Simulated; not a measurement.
Run this with the program, Python API and show what comes out.

`opt.py`:
```python
import itertools

import dft as az
from ase import Atoms
from ase.data import atomic_numbers, covalent_radii
import numpy as np

atoms = Atoms(["B", "Si", "Cl", "B", "C", "O", "H", "H", "H", "H", "H"], positions=[
    (-1.8054, -0.6895, -0.3401),
    (0.0186, -0.8288, -0.8082),
    (0.3714, 0.1875, -2.6136),
    (1.1799, -0.0502, 0.6056),
    (0.9609, 1.4412, 0.9662),
    (1.6424, 1.9416, 1.8725),
    (-2.5037, -1.604, -0.239),
    (-2.2773, 0.4452, -0.1835),
    (0.3581, -2.2326, -0.9228),
    (1.8814, -0.7423, 1.2086),
    (0.239, 2.0748, 0.475),
])
system = az.Crystal.molecule_from_ase(atoms)

calculation = (
    system.calculation()
    .basis(gaussian="cc-pVDZ")
    .functional("CAM-B3LYP")
)
symbols = [site.symbol for site in system.cartesian_sites]
start = np.array([site.position_ang for site in system.cartesian_sites], dtype=float)
def progress(event):
    if event["event"] == "relax_step":
        row = event["data"]
        print(f"step {row['step']:3d}  E = {row['lagrangian_ev']:.6f} eV  largest force component {row['allowed_force_max_ev_ang']:.4f} eV/A")


rep = calculation.relax(force_tolerance=0.01, max_steps=100).session().plan().execute(on_event=progress).report
end = np.array(rep["positions_ang"])

for key in ("converged", "free_energy_ev", "reference_energy_ev", "n_frozen", "n_occupied", "n_virtual"):
    print(f"{key:22s} {rep[key]}")

radius = [covalent_radii[atomic_numbers[s]] for s in symbols]
span = lambda where, i, j: np.linalg.norm(where[i] - where[j])
bonded = [(i, j) for i, j in itertools.combinations(range(len(symbols)), 2) if min(span(start, i, j), span(end, i, j)) < 1.2 * (radius[i] + radius[j])]
print("pair        before    after (A)")
for i, j in bonded:
    print(f"{symbols[i]}{i}-{symbols[j]}{j}".ljust(10), f"{span(start, i, j):8.4f} {span(end, i, j):8.4f}")
for first, second in list(itertools.combinations(bonded, 2)):
    shared = set(first) & set(second)
    if shared and symbols[(j := shared.pop())] != "H":
        i, k = sorted((set(first) | set(second)) - {j})
        u, v = end[i] - end[j], end[k] - end[j]
        angle = np.degrees(np.arccos(np.clip(u @ v / np.linalg.norm(u) / np.linalg.norm(v), -1, 1)))
        print(f"final angle {symbols[i]}{i}-{symbols[j]}{j}-{symbols[k]}{k}: {angle:.2f} deg")

charges = rep["charge_distribution"]
print("dipole moment", round(4.803205 * float(np.linalg.norm(charges["dipole_moment_e_ang"])), 3), "D")
print("Mulliken:", [(s, round(q, 3)) for s, q in zip(symbols, charges["mulliken_charges_e"])])
with open("ch5b2closi_opt.xyz", "w") as handle:
    handle.write(f"{len(symbols)}\nrelaxed CH5B2ClOSi\n")
    handle.writelines(f"{s:2s} {x:11.6f} {y:11.6f} {z:11.6f}\n" for s, (x, y, z) in zip(symbols, end))
```

```console
$ python opt.py
step   1  E = -24914.567503 eV  largest force component 2.1943 eV/A
step   2  E = -24914.919023 eV  largest force component 1.4096 eV/A
step   3  E = -24914.881566 eV  largest force component 1.7733 eV/A
step   4  E = -24914.998353 eV  largest force component 0.7892 eV/A
step   5  E = -24915.034947 eV  largest force component 0.2704 eV/A
step   6  E = -24915.061449 eV  largest force component 0.4196 eV/A
step   7  E = -24915.077911 eV  largest force component 1.5028 eV/A
step   8  E = -24915.148066 eV  largest force component 0.2444 eV/A
step   9  E = -24915.187643 eV  largest force component 0.7073 eV/A
step  10  E = -24915.173739 eV  largest force component 1.7882 eV/A
step  11  E = -24915.216802 eV  largest force component 0.4245 eV/A
step  12  E = -24915.236141 eV  largest force component 0.4408 eV/A
step  13  E = -24915.253111 eV  largest force component 1.1787 eV/A
step  14  E = -24915.264166 eV  largest force component 1.6517 eV/A
step  15  E = -24915.296284 eV  largest force component 0.6951 eV/A
step  16  E = -24915.327868 eV  largest force component 0.4069 eV/A
step  17  E = -24915.338703 eV  largest force component 0.8364 eV/A
step  18  E = -24915.378054 eV  largest force component 0.3006 eV/A
step  19  E = -24915.376446 eV  largest force component 0.4314 eV/A
step  20  E = -24915.387676 eV  largest force component 0.0824 eV/A
step  21  E = -24915.394344 eV  largest force component 0.3339 eV/A
step  22  E = -24915.393886 eV  largest force component 0.6432 eV/A
step  23  E = -24915.401649 eV  largest force component 0.1433 eV/A
step  24  E = -24915.406729 eV  largest force component 0.0968 eV/A
step  25  E = -24915.411772 eV  largest force component 0.2421 eV/A
step  26  E = -24915.415308 eV  largest force component 1.0219 eV/A
step  27  E = -24915.429775 eV  largest force component 0.7737 eV/A
step  28  E = -24915.502284 eV  largest force component 0.3049 eV/A
step  29  E = -24915.672024 eV  largest force component 0.8088 eV/A
step  30  E = -24915.976531 eV  largest force component 0.9137 eV/A
step  31  E = -24916.001478 eV  largest force component 1.9176 eV/A
step  32  E = -24916.177501 eV  largest force component 0.9147 eV/A
step  33  E = -24916.247865 eV  largest force component 0.3634 eV/A
step  34  E = -24916.258524 eV  largest force component 1.5644 eV/A
step  35  E = -24916.284678 eV  largest force component 0.3342 eV/A
step  36  E = -24916.292558 eV  largest force component 0.4244 eV/A
step  37  E = -24916.286349 eV  largest force component 0.3857 eV/A
step  38  E = -24916.299994 eV  largest force component 0.0835 eV/A
step  39  E = -24916.302570 eV  largest force component 0.0792 eV/A
step  40  E = -24916.305399 eV  largest force component 0.1179 eV/A
step  41  E = -24916.306282 eV  largest force component 0.0492 eV/A
step  42  E = -24916.306507 eV  largest force component 0.0239 eV/A
step  43  E = -24916.306596 eV  largest force component 0.0136 eV/A
step  44  E = -24916.306604 eV  largest force component 0.0126 eV/A
step  45  E = -24916.306615 eV  largest force component 0.0026 eV/A
converged              True
free_energy_ev         -24916.306749434072
reference_energy_ev    -24916.306749434072
n_frozen               0
n_occupied             [30, 30]
n_virtual              [87, 87]
pair        before    after (A)
B0-Si1       1.8883   2.1853
B0-O5        4.8688   1.5315
B0-H6        1.1551   1.2026
B0-H7        1.2389   1.2143
Si1-Cl2      2.1016   2.0757
Si1-B3       1.9884   1.9029
Si1-H8       1.4488   1.4834
B3-C4        1.5499   1.5237
B3-H9        1.1553   1.1968
C4-O5        1.2394   1.2808
C4-H10       1.0788   1.0998
final angle Si1-B0-O5: 98.64 deg
final angle Si1-B0-H6: 123.55 deg
final angle Si1-B0-H7: 90.15 deg
final angle B0-Si1-Cl2: 106.75 deg
final angle B0-Si1-B3: 63.89 deg
final angle B0-Si1-H8: 119.75 deg
final angle O5-B0-H6: 112.43 deg
final angle O5-B0-H7: 113.94 deg
final angle B0-O5-C4: 102.67 deg
final angle H6-B0-H7: 115.66 deg
final angle Cl2-Si1-B3: 125.03 deg
final angle Cl2-Si1-H8: 107.67 deg
final angle B3-Si1-H8: 124.22 deg
final angle Si1-B3-C4: 107.97 deg
final angle Si1-B3-H9: 120.93 deg
final angle C4-B3-H9: 130.57 deg
final angle B3-C4-O5: 110.46 deg
final angle B3-C4-H10: 133.44 deg
final angle O5-C4-H10: 116.09 deg
dipole moment 1.778 D
Mulliken: [('B', -0.026), ('Si', 0.405), ('Cl', -0.197), ('B', -0.268), ('C', 0.248), ('O', -0.113), ('H', -0.047), ('H', -0.046), ('H', -0.016), ('H', 0.024), ('H', 0.037)]
```

`ch5b2closi_opt.xyz`, as written:
```text
11
relaxed CH5B2ClOSi
B    -1.119557   -0.053966    0.351726
Si    0.306921   -0.802842   -1.124699
Cl    0.126288    0.409864   -2.799579
B     1.038589   -0.257232    0.545061
C     0.642034    1.195070    0.779893
O    -0.589434    1.377286    0.478520
H    -1.302409   -0.571979    1.421497
H    -2.021060   -0.176067   -0.452606
H     0.224573   -2.212692   -1.578743
H     1.568132   -1.046757    1.272038
H     1.191222    2.082214    1.127590
```

Caveats:
- Total energies depend on the basis set; only differences at equal settings carry meaning.
- The end point is the stationary point reached from this start; no frequency run checks that it is a minimum, and the basis set is modest.
- The bonding changed during the relaxation, so the end is another isomer than the start names.
- Hardware and time: 7.1 min on 1 thread of Arm Neoverse V1, with other jobs on the host, peak memory 0.43 GiB.
